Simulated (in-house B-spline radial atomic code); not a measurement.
# Ir⁶⁵⁺: excited configurations in jj coupling

Wanted: excitation energies of Ir⁶⁵⁺ as differences of total energies (ΔSCF).

Method: Dirac-Hartree-Fock, average of configuration, Fermi nucleus, basis-set limit. Code: in-house B-spline radial atomic code version 1.

## 1. The atom as given

- element: iridium (Z = 77)
- charge: +65
- electrons: 12
- configuration: 1s2 2s2 2p6 3s2
- Hamiltonian: Dirac-Coulomb
- nucleus: Fermi, rms radius 5.403 fm

Settings of the run:

```ini
Z = 77
electrons = 12.0
configuration = 1s2 2s2 2p6 3s2
hamiltonian = dirac
method = hf
spin_polarised = False
nucleus = fermi
rms_radius = 5.4032
mass_number = 193
atomic_mass = 192.962923753
speed_of_light = 137.035999084
```

From the earlier run of the reference: total energy -12671.893822 hartree. Levels, eight at most:

| orbital | occupation | energy (eV) | <r> (bohr) |
| --- | --- | --- | --- |
| 1s1/2 | 2 | -82330.8 | 0.01742 |
| 2s1/2 | 2 | -18933.6 | 0.07179 |
| 2p1/2 | 2 | -18401.0 | 0.05929 |
| 2p3/2 | 4 | -16718.9 | 0.06721 |
| 3s1/2 | 2 | -7723.59 | 0.1739 |

## 2. 1s2 2s2 2p6 3s1 5g+1

In configurations, a minus sign after the shell means j = l − 1/2 and a plus sign j = l + 1/2; the count of electrons follows.

The settings differ from step 1 so:

```diff
@@ -2,3 +2,3 @@
 electrons = 12.0
-configuration = 1s2 2s2 2p6 3s2
+configuration = 1s2 2s2 2p6 3s1 5g+1
 hamiltonian = dirac
```

Main fields of the result record, rounded:

```text
{
  "status": "converged",
  "iterations": 7,
  "energy [hartree]": {"total": -12475.4277294, "kinetic": 14685.7281106, "nuclear": -27969.1579769, "coulomb": 952.839164738, "exact_exchange": -144.837027856},
  "breit [hartree]": {"gaunt": 16.51712, "retardation": -1.43296, "frequency_dependence": -0.3288531},
  "qed [hartree]": {"self_energy": 15.86474, "uehling": -3.154899, "wichmann_kroll": 0.1327979},
  "recoil [hartree]": 0.0266538,
  "total_with_corrections [hartree]": -12447.8031296,
  "orbitals [hartree, bohr; first row names the columns]": [
    ["name", "occ", "eps", "<r>"],
    ["1s1/2", 2.0, -3030.5392, 0.017422],
    ["2s1/2", 2.0, -699.42968, 0.07179],
    ["2p1/2", 2.0, -680.26393, 0.059235],
    ["2p3/2", 4.0, -618.30492, 0.067132],
    ["3s1/2", 1.0, -286.37848, 0.1732],
    ["5g9/2", 1.0, -87.361872, 0.41448]
  ],
  "sum_r [bohr^k]": {"-1": 363.2734, "1": 1.153105, "2": 0.2655135},
  "energy_minus_base [hartree]": 196.466092,
  "energy_minus_base_with_corrections [hartree]": 195.979579
}
```

It took 0.46 s on 1 thread, shared host.

energy_minus_base is the energy less that of the reference run.

## 3. Run with 1s2 2s2 2p6 3s1 7s1

The settings differ from step 2 so:

```diff
@@ -2,3 +2,3 @@
 electrons = 12.0
-configuration = 1s2 2s2 2p6 3s1 5g+1
+configuration = 1s2 2s2 2p6 3s1 7s1
 hamiltonian = dirac
```

Result record:

```text
{
  "status": "converged",
  "iterations": 11,
  "energy [hartree]": {"total": -12435.7819823, "kinetic": 14650.0727751, "nuclear": -27879.2225463, "coulomb": 938.295741428, "exact_exchange": -144.927952606},
  "breit [hartree]": {"gaunt": 16.53662, "retardation": -1.435746, "frequency_dependence": -0.3285805},
  "qed [hartree]": {"self_energy": 15.88329, "uehling": -3.158437, "wichmann_kroll": 0.1329416},
  "recoil [hartree]": 0.02653867,
  "total_with_corrections [hartree]": -12408.1253541,
  "orbitals [hartree, bohr; first row names the columns]": [
    ["name", "occ", "eps", "<r>"],
    ["1s1/2", 2.0, -3031.8068, 0.017422],
    ["2s1/2", 2.0, -700.7791, 0.071793],
    ["2p1/2", 2.0, -681.59135, 0.059239],
    ["2p3/2", 4.0, -619.64132, 0.067136],
    ["3s1/2", 1.0, -287.36807, 0.17391],
    ["7s1/2", 1.0, -48.126426, 1.0357]
  ],
  "sum_r [bohr^k]": {"-1": 362.1054, "1": 1.77505, "2": 1.277598},
  "energy_minus_base [hartree]": 236.111839,
  "energy_minus_base_with_corrections [hartree]": 235.657355
}
```

It took 0.53 s on 1 thread, shared host.

## 4. 1s2 2s2 2p6 3s1 4d-1

The settings differ from step 3 so:

```diff
@@ -2,3 +2,3 @@
 electrons = 12.0
-configuration = 1s2 2s2 2p6 3s1 7s1
+configuration = 1s2 2s2 2p6 3s1 4d-1
 hamiltonian = dirac
```

Result record:

```text
{
  "status": "converged",
  "iterations": 7,
  "energy [hartree]": {"total": -12529.3132664, "kinetic": 14744.5300116, "nuclear": -28098.0624122, "coulomb": 969.592701538, "exact_exchange": -145.373567278},
  "breit [hartree]": {"gaunt": 16.60685, "retardation": -1.449687, "frequency_dependence": -0.3281978},
  "qed [hartree]": {"self_energy": 15.86184, "uehling": -3.154448, "wichmann_kroll": 0.1327793},
  "recoil [hartree]": 0.02664006,
  "total_with_corrections [hartree]": -12501.6174913,
  "orbitals [hartree, bohr; first row names the columns]": [
    ["name", "occ", "eps", "<r>"],
    ["1s1/2", 2.0, -3028.8524, 0.017422],
    ["2s1/2", 2.0, -697.96321, 0.071814],
    ["2p1/2", 2.0, -678.79098, 0.05926],
    ["2p3/2", 4.0, -616.78865, 0.06716],
    ["3s1/2", 1.0, -285.47736, 0.17342],
    ["4d3/2", 1.0, -141.2489, 0.30379]
  ],
  "sum_r [bohr^k]": {"-1": 364.9474, "1": 1.04284, "2": 0.1840669},
  "energy_minus_base [hartree]": 142.580555,
  "energy_minus_base_with_corrections [hartree]": 142.165217
}
```

Run time: 0.41 s. Hardware: 1 thread, shared host.

## 5. Configuration 1s2 2s1 2p6 3s2 5f-1

The settings differ from step 4 so:

```diff
@@ -2,3 +2,3 @@
 electrons = 12.0
-configuration = 1s2 2s2 2p6 3s1 4d-1
+configuration = 1s2 2s1 2p6 3s2 5f-1
 hamiltonian = dirac
```

Result record:

```text
{
  "status": "converged",
  "iterations": 7,
  "energy [hartree]": {"total": -12064.5975981, "kinetic": 14153.9106368, "nuclear": -26971.0491149, "coulomb": 882.143190218, "exact_exchange": -129.602310257},
  "breit [hartree]": {"gaunt": 15.69989, "retardation": -1.385415, "frequency_dependence": -0.3386635},
  "qed [hartree]": {"self_energy": 15.16681, "uehling": -3.018408, "wichmann_kroll": 0.1272021},
  "recoil [hartree]": 0.02534912,
  "total_with_corrections [hartree]": -12038.3208323,
  "orbitals [hartree, bohr; first row names the columns]": [
    ["name", "occ", "eps", "<r>"],
    ["1s1/2", 2.0, -3039.3843, 0.017423],
    ["2s1/2", 1.0, -705.46857, 0.071702],
    ["2p1/2", 2.0, -685.71889, 0.058998],
    ["2p3/2", 4.0, -623.18304, 0.066865],
    ["3s1/2", 2.0, -287.64482, 0.17251],
    ["5f5/2", 1.0, -88.359878, 0.46799]
  ],
  "sum_r [bohr^k]": {"-1": 350.3092, "1": 1.305001, "2": 0.3543276},
  "energy_minus_base [hartree]": 607.296224,
  "energy_minus_base_with_corrections [hartree]": 605.461876
}
```

Run time: 0.45 s. Hardware: 1 thread, shared host.

## 6. 1s2 2s1 2p6 3s2 5p+1

The settings differ from step 5 so:

```diff
@@ -2,3 +2,3 @@
 electrons = 12.0
-configuration = 1s2 2s1 2p6 3s2 5f-1
+configuration = 1s2 2s1 2p6 3s2 5p+1
 hamiltonian = dirac
```

Result record:

```text
{
  "status": "converged",
  "iterations": 7,
  "energy [hartree]": {"total": -12067.8514789, "kinetic": 14159.0313205, "nuclear": -26977.9150722, "coulomb": 880.79933517, "exact_exchange": -129.767062335},
  "breit [hartree]": {"gaunt": 15.75707, "retardation": -1.398633, "frequency_dependence": -0.3432781},
  "qed [hartree]": {"self_energy": 15.1749, "uehling": -3.018379, "wichmann_kroll": 0.1272039},
  "recoil [hartree]": 0.02526895,
  "total_with_corrections [hartree]": -12041.5273272,
  "orbitals [hartree, bohr; first row names the columns]": [
    ["name", "occ", "eps", "<r>"],
    ["1s1/2", 2.0, -3039.3476, 0.017423],
    ["2s1/2", 1.0, -705.63932, 0.071711],
    ["2p1/2", 2.0, -685.83769, 0.059007],
    ["2p3/2", 4.0, -623.35368, 0.066873],
    ["3s1/2", 2.0, -287.89042, 0.1725],
    ["5p3/2", 1.0, -91.613836, 0.52457]
  ],
  "sum_r [bohr^k]": {"-1": 350.3984, "1": 1.361628, "2": 0.4157059},
  "energy_minus_base [hartree]": 604.042343,
  "energy_minus_base_with_corrections [hartree]": 602.255381
}
```

It took 0.37 s on 1 thread, shared host.

## 7. All configurations in order

| net move | configuration | energy above the reference (eV) | with Breit, QED, recoil (eV) | largest <r> (bohr) |
| --- | --- | --- | --- | --- |
| 3s → 4d3/2 | 1s2 2s2 2p6 3s1 4d-1 | 3879.81 | 3868.51 | 0.304 |
| 3s → 5g9/2 | 1s2 2s2 2p6 3s1 5g+1 | 5346.11 | 5332.88 | 0.414 |
| 3s → 7s | 1s2 2s2 2p6 3s1 7s1 | 6424.93 | 6412.56 | 1.04 |
| 2s → 5p3/2 | 1s2 2s1 2p6 3s2 5p+1 | 16436.8 | 16388.2 | 0.525 |
| 2s → 5f5/2 | 1s2 2s1 2p6 3s2 5f-1 | 16525.4 | 16475.5 | 0.468 |

The energies run from 3879.81 eV (3s → 4d3/2) to 16525.4 eV (2s → 5f5/2). Koopmans' estimate of the ionisation threshold is 7723.59 eV; 2 configurations exceed it by over 2 % and could autoionise. Two partly filled shells share a symmetry and can mix in the average, which may lower the energy, for: 3s → 7s. These are averages over configurations, without correlation, not spectroscopic levels.
